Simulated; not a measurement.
# C2H7AlTe: vertical spin-state energies in Python

Wanted for C2H7AlTe: vertical spin-state energies. SMILES: C[CH2][AlH][TeH].

All numbers are computed with an electronic-structure code, driven from Python. Level of theory: CAM-B3LYP/def2-SVPD.

### 1 Starting point

Bond lengths: C1–C2 1.463 Å, C2–Al3 1.989 Å, Al3–Te4 2.557 Å, C1–H5 1.148 Å, C1–H6 1.164 Å, C1–H7 1.127 Å, C2–H8 1.136 Å, C2–H9 1.109 Å, Al3–H10 1.639 Å, Te4–H11 1.779 Å. Angles (14 of 16 angles, heavy atoms first): C1–C2–Al3 109.8°, C2–Al3–Te4 122.6°, C1–C2–H8 108.9°, C1–C2–H9 111.3°, Al3–C2–H8 108.2°, Al3–C2–H9 110.0°, C2–C1–H5 112.8°, C2–C1–H6 111.3°, C2–C1–H7 113.9°, C2–Al3–H10 118.3°, Te4–Al3–H10 119.1°, Al3–Te4–H11 89.9°, H8–C2–H9 108.6°, H5–C1–H6 104.6°.

c2h7alte.xyz, read by the script:

```xyz
11

C    -0.64020    1.38260    0.17710
C    -0.08650    0.24680    0.91460
Al    1.07200   -0.83480   -0.28660
Te    0.20010   -1.91400   -2.43430
H    -1.30030    1.06000   -0.70540
H    -1.34120    2.02360    0.84990
H     0.13940    2.09940   -0.20960
H     0.55480    0.63830    1.76660
H    -0.88980   -0.38790    1.34050
H     2.65020   -1.02090    0.11590
H    -0.29320   -3.35010   -1.50810
```

### 2 Script

The input, c2h7alte.py:

```python
# -*- coding: utf-8 -*-
'''Vertical spin-state energies of C2H7AlTe.'''

import dft as az

geometry = az.Crystal.molecule_from_extxyz('c2h7alte.xyz')

setup = (
    geometry.calculation()
    .basis(gaussian='def2-SVPD')
    .functional('cam_b3lyp')
)
found = {}
for unpaired in [0, 2]:
    r = setup.spin('collinear', total=unpaired).run(threads=1).report
    s = unpaired / 2
    found[unpaired] = r['free_energy_ev']
    print(f'2S+1 = {unpaired + 1}: E = {found[unpaired]:.5f} eV, <S^2> = {abs(r["mean_field"]["state"]["spin_squared"]):.3f} (pure state {s * (s + 1):.2f})')
lowest = min(found, key=found.get)
for unpaired, e in found.items():
    print(f'multiplicity {unpaired + 1}: {96.485332 * (e - found[lowest]):.1f} kJ/mol above the lowest')
```

### 3 The run

Started as:

```console
> python c2h7alte.py
```

Log:

```text
2S+1 = 1: E = -16073.47399 eV, <S^2> = 0.000 (pure state 0.00)
2S+1 = 3: E = -16070.31872 eV, <S^2> = 2.009 (pure state 2.00)
multiplicity 1: 0.0 kJ/mol above the lowest
multiplicity 3: 304.4 kJ/mol above the lowest
```

Run time: 50 s. Hardware: 1 thread of Arm Neoverse V2, shared host; peak memory 0.72 GiB.

### 4 What each run gave

The 2 runs, in the order started:

```csv
run,2S+1,energy from run 1 (eV),<S²>,SCF cycles,CPU time (s)
1,1,0.0000,0.00,16,17
2,3,3.1553,2.01,42,33
```

### 5 What came out

```
        quantity             value
   runs compared                 2
          lowest  run 1 (2S+1 = 1)
next above it by          3.155 eV
```

In order: multiplicity 1 (+0.00 eV) and multiplicity 3 (+3.16 eV), all at the one geometry. The geometry is a force-field or estimated start, not a minimum of this method, and the basis set is short of its limit. All parts are taken at fixed geometry, without zero-point energy. def2 sets replace the cores of elements past krypton by effective core potentials. Spin-orbit coupling, which mixes and shifts the spin states of heavy atoms, is left out.
